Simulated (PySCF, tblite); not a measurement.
# C₅H₁₃FGaN: geometry, infrared bands and NMR shifts

Wanted: the infrared bands and NMR shifts of C₅H₁₃FGaN (`C[N]([GaH][F])C(C)(C)C`), by calculation.

Computed with tblite 0.8.0 and PySCF 2.14.0, with density-fitted response routines of our own, on a single molecule in the gas phase. Atoms are numbered from 0 throughout.

### 1 The molecule as given

21 atoms, charge 0, multiplicity 1; geometry from: force field or distance geometry start.

Bonds of the start (Å): C0–N1 1.49, N1–Ga2 1.75, Ga2–F3 1.94, N1–C4 1.45, C4–C5 1.51, C4–C6 1.51, C4–C7 1.51, C0–H8 1.13, C0–H9 1.10, C0–H10 1.11, Ga2–H11 1.68, C5–H12 1.11, C5–H13 1.12, C5–H14 1.11, C6–H15 1.11, C6–H16 1.12, C6–H17 1.11, C7–H18 1.09, C7–H19 1.11, C7–H20 1.13.

### 2 Optimising the geometry with GFN2-xTB

The job: settings as JSON, then the geometry in Å.

```
{"job": {"kind": "relax", "xc": "GFN2-xTB", "basis": "xTB"}, "charge": 0, "multiplicity": 1}
C      1.540100    -0.581900     0.663700
N      0.787400    -0.076900    -0.513400
Ga     1.932500     0.950400    -1.344200
F      2.352200     2.275400     0.006300
C     -0.605300    -0.032700    -0.119600
C     -0.990900    -1.452800     0.233200
C     -0.851000     0.945300     0.998700
C     -1.502200     0.351900    -1.270500
H      1.393400    -1.692300     0.769200
H      2.615200    -0.395800     0.520400
H      1.197600    -0.095800     1.597600
H      3.494400     0.349200    -1.222600
H     -2.084700    -1.564700     0.087300
H     -0.482300    -2.100800    -0.532300
H     -0.663000    -1.704600     1.267100
H     -0.716600     0.490900     2.006400
H     -1.902300     1.319700     0.990200
H     -0.134200     1.788600     0.895000
H     -1.063600     0.207100    -2.259800
H     -1.919500     1.363000    -1.094000
H     -2.405900    -0.326000    -1.215300
```

On the command line:

```console
> OMP_NUM_THREADS=1 python probes_run.py task.json out
```

This one command runs all jobs of the session in turn.

Standard output:

```text
step      E/eV     max force
  0    -712.85398    3.022
  1    -713.23117    1.876
  2    -713.41778    1.081
  3    -713.50628    0.690
  4    -713.58924    0.867
  5    -713.65815    1.062
  6    -713.75588    0.899
  7    -713.81860    0.923
  8    -713.87102    0.816
  9    -713.91298    0.393
 10    -713.94241    0.413
 11    -713.97524    0.530
 12    -714.02338    0.811
 13    -714.08296    0.807
 14    -714.14102    0.598
 15    -714.18949    0.522
 16    -714.23195    0.446
 17    -714.27316    0.578
 18    -714.31726    0.560
 19    -714.35559    0.367
 20    -714.38360    0.363
 21    -714.40997    0.411
 22    -714.43533    0.477
 23    -714.45381    0.320
 24    -714.46477    0.233
 25    -714.47176    0.409
 26    -714.48024    0.261
 27    -714.49373    0.203
 28    -714.50129    0.216
 29    -714.51341    0.234
 30    -714.52432    0.235
 31    -714.53551    0.186
 32    -714.54216    0.166
 33    -714.54718    0.138
 34    -714.55157    0.136
 35    -714.55604    0.149
 36    -714.56018    0.166
 37    -714.56381    0.142
 38    -714.56732    0.114
 39    -714.57140    0.141
 40    -714.57599    0.164
 41    -714.58014    0.180
 42    -714.58308    0.140
 43    -714.58531    0.106
 44    -714.58753    0.128
 45    -714.59011    0.141
 46    -714.59262    0.119
 47    -714.59427    0.090
 48    -714.59544    0.081
 49    -714.59668    0.085
 50    -714.59777    0.055
 51    -714.59861    0.066
 52    -714.59924    0.064
 53    -714.59989    0.057
 54    -714.60063    0.055
 55    -714.60134    0.062
 56    -714.60189    0.046
 57    -714.60232    0.043
 58    -714.60274    0.047
 59    -714.60325    0.061
 60    -714.60383    0.055
 61    -714.60439    0.052
 62    -714.60483    0.040
 63    -714.60515    0.042
 64    -714.60538    0.041
 65    -714.60553    0.026
 66    -714.60563    0.022
 67    -714.60572    0.027
 68    -714.60583    0.034
 69    -714.60596    0.028
 70    -714.60610    0.027
 71    -714.60624    0.026
 72    -714.60638    0.031
 73    -714.60652    0.032
 74    -714.60665    0.021
 75    -714.60675    0.020
 76    -714.60686    0.028
 77    -714.60701    0.043
 78    -714.60719    0.043
 79    -714.60734    0.028
 80    -714.60744    0.024
 81    -714.60754    0.024
 82    -714.60769    0.042
 83    -714.60793    0.054
 84    -714.60822    0.047
 85    -714.60846    0.029
 86    -714.60861    0.026
 87    -714.60871    0.025
 88    -714.60884    0.026
 89    -714.60900    0.028
 90    -714.60915    0.027
 91    -714.60933    0.033
 92    -714.60957    0.040
 93    -714.60991    0.037
 94    -714.61034    0.042
 95    -714.61075    0.046
 96    -714.61118    0.053
 97    -714.61181    0.050
 98    -714.61259    0.088
 99    -714.61419    0.100
100    -714.61592    0.153
101    -714.62011    0.191
102    -714.61913    0.330
103    -714.62852    0.128
104    -714.63191    0.295
105    -714.64042    0.098
106    -714.64583    0.102
107    -714.65232    0.292
108    -714.65697    0.134
109    -714.65958    0.082
110    -714.66274    0.127
111    -714.66546    0.122
112    -714.66777    0.104
113    -714.66961    0.113
114    -714.67249    0.120
115    -714.67541    0.115
116    -714.68008    0.127
117    -714.68477    0.139
118    -714.68990    0.186
119    -714.69399    0.146
120    -714.69858    0.137
121    -714.70196    0.113
122    -714.70463    0.109
123    -714.70642    0.118
124    -714.70814    0.073
125    -714.70972    0.069
126    -714.71160    0.079
127    -714.71309    0.110
128    -714.71522    0.135
129    -714.71766    0.121
130    -714.72036    0.120
131    -714.72270    0.145
132    -714.72558    0.131
133    -714.72882    0.134
134    -714.73231    0.082
135    -714.73410    0.070
136    -714.73480    0.044
137    -714.73506    0.045
138    -714.73530    0.033
139    -714.73552    0.028
140    -714.73574    0.029
141    -714.73587    0.030
142    -714.73603    0.031
143    -714.73622    0.029
144    -714.73642    0.026
145    -714.73660    0.021
146    -714.73674    0.024
147    -714.73685    0.022
148    -714.73699    0.026
149    -714.73713    0.031
150    -714.73727    0.027
151    -714.73738    0.019
152    -714.73745    0.017
153    -714.73753    0.022
154    -714.73762    0.026
155    -714.73777    0.034
156    -714.73798    0.033
157    -714.73825    0.037
158    -714.73856    0.035
159    -714.73887    0.035
160    -714.73916    0.035
161    -714.73948    0.038
162    -714.73984    0.039
163    -714.74019    0.048
164    -714.74047    0.065
165    -714.74071    0.065
166    -714.74095    0.047
167    -714.74116    0.036
168    -714.74138    0.031
169    -714.74162    0.029
170    -714.74192    0.028
171    -714.74211    0.025
172    -714.74233    0.027
173    -714.74251    0.026
174    -714.74273    0.028
175    -714.74296    0.028
176    -714.74321    0.032
177    -714.74349    0.041
178    -714.74389    0.049
179    -714.74443    0.048
180    -714.74513    0.048
181    -714.74594    0.052
182    -714.74679    0.059
183    -714.74749    0.064
184    -714.74818    0.068
185    -714.74885    0.058
186    -714.74966    0.043
187    -714.75006    0.052
188    -714.75057    0.044
189    -714.75106    0.047
190    -714.75165    0.046
191    -714.75230    0.070
192    -714.75297    0.066
193    -714.75364    0.064
194    -714.75442    0.060
195    -714.75509    0.051
196    -714.75558    0.043
197    -714.75586    0.026
198    -714.75603    0.026
199    -714.75613    0.023
200    -714.75622    0.027
201    -714.75631    0.026
202    -714.75642    0.021
203    -714.75648    0.020
204    -714.75664    0.028
205    -714.75678    0.032
206    -714.75695    0.029
207    -714.75712    0.027
208    -714.75731    0.030
209    -714.75754    0.032
210    -714.75780    0.036
211    -714.75802    0.033
212    -714.75820    0.023
213    -714.75838    0.034
214    -714.75860    0.041
215    -714.75884    0.034
216    -714.75900    0.029
217    -714.75910    0.021
218    -714.75916    0.020
219    -714.75921    0.020
220    -714.75927    0.015
221    -714.75932    0.013
222    -714.75934    0.010
```

Along the way: (not every step is listed)

```tsv
step	energy from step 0 (eV)	largest force (eV/Å)
0	0.0000	3.0219
1	-0.3772	1.8756
2	-0.5638	1.0812
3	-0.6523	0.6898
4	-0.7353	0.8672
5	-0.8042	1.0623
6	-0.9019	0.8989
7	-0.9646	0.9233
8	-1.0170	0.8158
28	-1.6473	0.2157
48	-1.7415	0.0815
68	-1.7518	0.0336
88	-1.7549	0.0259
108	-1.8030	0.1343
128	-1.8612	0.1347
148	-1.8830	0.0263
168	-1.8874	0.0314
188	-1.8966	0.0439
208	-1.9033	0.0296
217	-1.9051	0.0215
218	-1.9052	0.0201
219	-1.9052	0.0199
220	-1.9053	0.0147
221	-1.9053	0.0134
222	-1.9054	0.0095
```

Distances of close pairs at the start and the end, largest changes first:

```tsv
bond	before (Å)	after (Å)	change (Å)
Ga2–F3	1.938	1.750	-0.188
Ga2–H11	1.678	1.537	-0.141
N1–Ga2	1.748	1.844	+0.096
C7–H20	1.131	1.087	-0.044
C5–H13	1.125	1.089	-0.036
C0–N1	1.486	1.451	-0.034
C0–H8	1.125	1.094	-0.031
C4–C6	1.506	1.535	+0.029
```

The next job starts from the end point, and lists it.

### 3 Infrared spectrum with GFN2-xTB

The job: settings as JSON, then the geometry in Å.

```
{"job": {"kind": "ir", "xc": "GFN2-xTB", "basis": "xTB"}, "charge": 0, "multiplicity": 1}
C      1.660502    -0.632100     0.994004
N      0.877853     0.018857    -0.040391
Ga     1.857489     0.837271    -1.371243
F      1.341880     1.731474    -2.784340
C     -0.575555    -0.023001     0.073888
C     -1.090101    -1.469321     0.048954
C     -1.050663     0.675891     1.355551
C     -1.135739     0.724460    -1.135438
H      1.456078    -1.705620     1.046996
H      2.722945    -0.505355     0.752946
H      1.486864    -0.189778     1.979618
H      3.387275     0.738181    -1.261876
H     -2.173842    -1.477729    -0.033918
H     -0.668042    -1.992299    -0.807962
H     -0.812454    -1.999795     0.956086
H     -0.766843     0.109854     2.238836
H     -2.133086     0.773728     1.347402
H     -0.608128     1.669312     1.416277
H     -0.788735     0.244442    -2.055486
H     -0.773493     1.756827    -1.128771
H     -2.223126     0.731642    -1.127495
```

Standard output:

```text
mode    cm-1     km/mol
  1      25.5      0.07
  2      55.8      6.64
  3     116.6      6.75
  4     136.3     11.36
  5     180.0     23.62
  6     190.1      0.64
  7     233.3      0.17
  8     269.8      0.04
  9     272.1      7.80
 10     303.2      0.59
 11     311.4      7.50
 12     320.7     52.80
 13     344.3      1.93
 14     381.3      0.76
 15     447.2     10.16
 16     452.7      0.55
 17     465.2     88.00
 18     555.3      7.32
 19     556.3     78.17
 20     795.9      4.85
 21     916.2     25.96
 22     940.3      0.06
 23     951.5      4.62
 24     955.1      0.11
 25    1019.9      0.73
 26    1020.2      0.71
 27    1094.9      0.05
 28    1114.8     15.73
 29    1154.1      6.46
 30    1219.6     25.50
 31    1233.9    115.14
 32    1252.3     16.34
 33    1383.5     10.62
 34    1390.4      7.16
 35    1407.9      6.87
 36    1413.1      1.13
 37    1460.3      3.77
 38    1462.3      0.22
 39    1467.5      7.19
 40    1485.0      1.20
 41    1487.4      1.16
 42    1500.6      0.15
 43    1502.5      8.34
 44    1507.4      3.24
 45    1726.7    291.69
 46    2900.9     31.81
 47    2913.9     48.13
 48    2938.6     41.98
 49    2943.9     28.97
 50    2950.4     37.82
 51    3013.6     42.76
 52    3016.3     29.16
 53    3028.6      5.38
 54    3035.6      0.50
 55    3040.5     67.11
 56    3040.8     26.85
 57    3046.5     57.89
```

Which atoms move in the most intense modes:

```tsv
cm⁻¹	km/mol	atoms
321	52.8	H11 69 %
465	88.0	F3 65 %, Ga2 22 %
556	78.2	H11 90 %
1234	115.1	C4 48 %, N1 16 %
1727	291.7	H11 98 %
2914	48.1	H10 48 %, H8 43 %
3040	67.1	H14 44 %, H16 37 %
3046	57.9	H15 32 %, H16 26 %, H14 20 %, H12 17 %
```

### 4 Nuclear shieldings: PBE0/pcSseg-1

The job, as its differences from that of step 3:

```diff
@@ -1,2 +1,2 @@
-{"job": {"kind": "ir", "xc": "GFN2-xTB", "basis": "xTB"}, "charge": 0, "multiplicity": 1}
+{"job": {"kind": "nmr", "xc": "PBE0", "basis": "pcSseg-1"}, "charge": 0, "multiplicity": 1}
 C      1.660502    -0.632100     0.994004
```

Level: GIAO PBE0/pcSseg-1 NMR shielding, non-relativistic, gas phase.

Standard output:

```text
coarse grid: 75872 points
cycle   1  E = -2276.7783150423  dE =  6.654e-02  |g| = 1.212e+00  |ddm| = 4.032e+00
cycle   2  E = -2276.4796338682  dE =  2.987e-01  |g| = 1.835e+00  |ddm| = 1.741e+00
cycle   3  E = -2276.9486542060  dE = -4.690e-01  |g| = 2.508e-01  |ddm| = 1.217e+00
cycle   4  E = -2276.9586712182  dE = -1.002e-02  |g| = 6.895e-02  |ddm| = 1.786e-01
cycle   5  E = -2276.9592989944  dE = -6.278e-04  |g| = 1.592e-02  |ddm| = 5.541e-02
cycle   6  E = -2276.9593399604  dE = -4.097e-05  |g| = 7.030e-03  |ddm| = 1.832e-02
cycle   7  E = -2276.9593499954  dE = -1.003e-05  |g| = 1.674e-03  |ddm| = 6.236e-03
cycle   8  E = -2276.9593504998  dE = -5.044e-07  |g| = 3.705e-04  |ddm| = 1.404e-03
final grid: 161768 points
cycle   9  E = -2276.9594342312  dE = -2.060e-07  |g| = 4.571e-04  |ddm| = 3.453e-03
cycle  10  E = -2276.9594342144  dE =  1.679e-08  |g| = 5.366e-04  |ddm| = 7.850e-04
cycle  11  E = -2276.9594342776  dE = -6.320e-08  |g| = 7.068e-05  |ddm| = 4.376e-04
cycle  12  E = -2276.9594342787  dE = -1.072e-09  |g| = 2.164e-05  |ddm| = 7.415e-05
cycle  13  E = -2276.9594342788  dE = -8.822e-11  |g| = 5.997e-06  |ddm| = 2.146e-05
converged SCF energy = -2276.9594342788

GIAO shielding tensors (ppm)
atom      isotropic    diamagn.    paramagn.     s11        s22        s33       span
  0 C      153.310     244.378     -91.068    130.554    145.466    183.909     53.355
  1 N      138.832     331.397    -192.565     19.189    159.448    237.859    218.670
  2 Ga    1451.348    2641.304   -1189.956   1282.552   1408.932   1662.559    380.007
  3 F      306.758     477.616    -170.858    213.407    349.708    357.158    143.751
  4 C      131.156     240.329    -109.173    111.009    125.691    156.767     45.758
  5 C      156.867     248.598     -91.730    128.452    154.131    188.018     59.566
  6 C      156.821     248.547     -91.726    127.827    154.460    188.176     60.349
  7 C      146.185     251.582    -105.398    121.072    134.818    182.664     61.593
  8 H       28.808      30.386      -1.579     23.725     27.005     35.692     11.967
  9 H       28.434      29.916      -1.482     22.948     28.328     34.025     11.077
 10 H       28.804      30.369      -1.565     23.732     26.973     35.706     11.974
 11 H       26.617      28.867      -2.250     19.807     21.360     38.684     18.877
 12 H       30.521      31.471      -0.950     26.740     27.979     36.845     10.105
 13 H       30.869      31.602      -0.733     27.287     28.688     36.632      9.346
 14 H       29.914      31.777      -1.863     25.853     28.537     35.352      9.499
 15 H       29.901      31.759      -1.858     25.834     28.541     35.328      9.493
 16 H       30.518      31.443      -0.925     26.747     27.958     36.849     10.103
 17 H       30.888      31.580      -0.692     27.294     28.730     36.641      9.347
 18 H       30.078      32.895      -2.817     25.830     30.407     33.997      8.167
 19 H       30.053      32.885      -2.832     25.776     30.403     33.981      8.205
 20 H       30.141      31.841      -1.700     25.948     27.834     36.641     10.694
```

It took 1.7 min on 1 thread of Arm Neoverse N1, shared host; peak memory 0.99 GiB.

The references, computed at this level on geometries of the same kind, shield at (ppm): 1H TMS 31.72, 13C TMS 186.9, 19F CFCl3 170.9, 15N NH3 267.7. Their shielding less the atom's gives the shift. The references are single molecules in the gas phase, so shifts against H2O, NH3, PH3, H3PO4 or CFCl3 are not on the usual liquid scales and can be off by tens of ppm. Atoms listed in one row are averaged.

```tsv
atoms	environment	σ (ppm)	δ (ppm)
C4	fully substituted sp3 carbon bonded to N	131.2	55.8
C5, C6, C7	methyl carbon	153.3	33.6
C0	methyl carbon bonded to N	153.3	33.6
H11	hydrogen on a Ga bonded to F, N	26.62	5.10
H8, H9, H10	hydrogen on a methyl carbon bonded to N	28.68	3.04
H12, H13, H14, H15, H16 and 4 more	hydrogen on a methyl carbon	30.32	1.40
N1	nitrogen bonded to 2 C, Ga	138.8	128.9
Ga2	Ga bonded to F, N, H	1451	–
F3	fluorine bonded to Ga	306.8	-135.8
```

The run also stored atomic charges by several schemes (e):

```tsv
atoms	Mulliken	IAO	Hirshfeld	ESP fit
C0	-0.04	-0.29	-0.08	-0.41
N1	-0.85	-0.46	-0.18	-0.52
Ga2	0.92	0.87	0.53	0.86
F3	-0.51	-0.54	-0.31	-0.45
C4	-0.31	0.16	0.06	0.80
C5, C6, C7	-0.16	-0.42	-0.12	-0.60
```

Mayer bond orders: C0–N1 0.96, N1–Ga2 0.94, Ga2–F3 0.80, N1–C4 0.90, C4–C5 1.01, C4–C6 1.00, C4–C7 1.05.

### 5 Outcome

```
                                                               quantity                  value
                              strongest single infrared mode (GFN2-xTB)  1727 cm⁻¹, 292 km/mol
                                           zero-point energy (GFN2-xTB)         106.3 kcal/mol
13C shifts against TMS (PBE0/pcSseg-1, means over atoms taken as alike)   55.8, 33.6, 33.6 ppm
 1H shifts against TMS (PBE0/pcSseg-1, means over atoms taken as alike)   5.10, 3.04, 1.40 ppm
                                 15N shifts against NH3 (PBE0/pcSseg-1)              128.9 ppm
                               19F shifts against CFCl3 (PBE0/pcSseg-1)             -135.8 ppm
                                       shieldings of Ga (PBE0/pcSseg-1)         Ga2 1451.3 ppm
```

**Reading.** The optimisation took 222 steps and gained 1.905 eV; among the close pairs (by a distance rule), Ga2–F3 changed most, from 1.938 to 1.750 Å. All 57 modes are real, so the xTB geometry is a minimum. The strongest single mode, at 1727 cm⁻¹, moves mainly H11. Unscaled tight-binding wavenumbers are off by several per cent, some by more. Its intensities can rank the bands wrongly. At PBE0/pcSseg-1: The widest tensor belongs to Ga2: span 380 ppm, with a paramagnetic part of -1190 ppm. Spin-orbit coupling is left out, which matters for shieldings and couplings at and beside the heavy atoms.
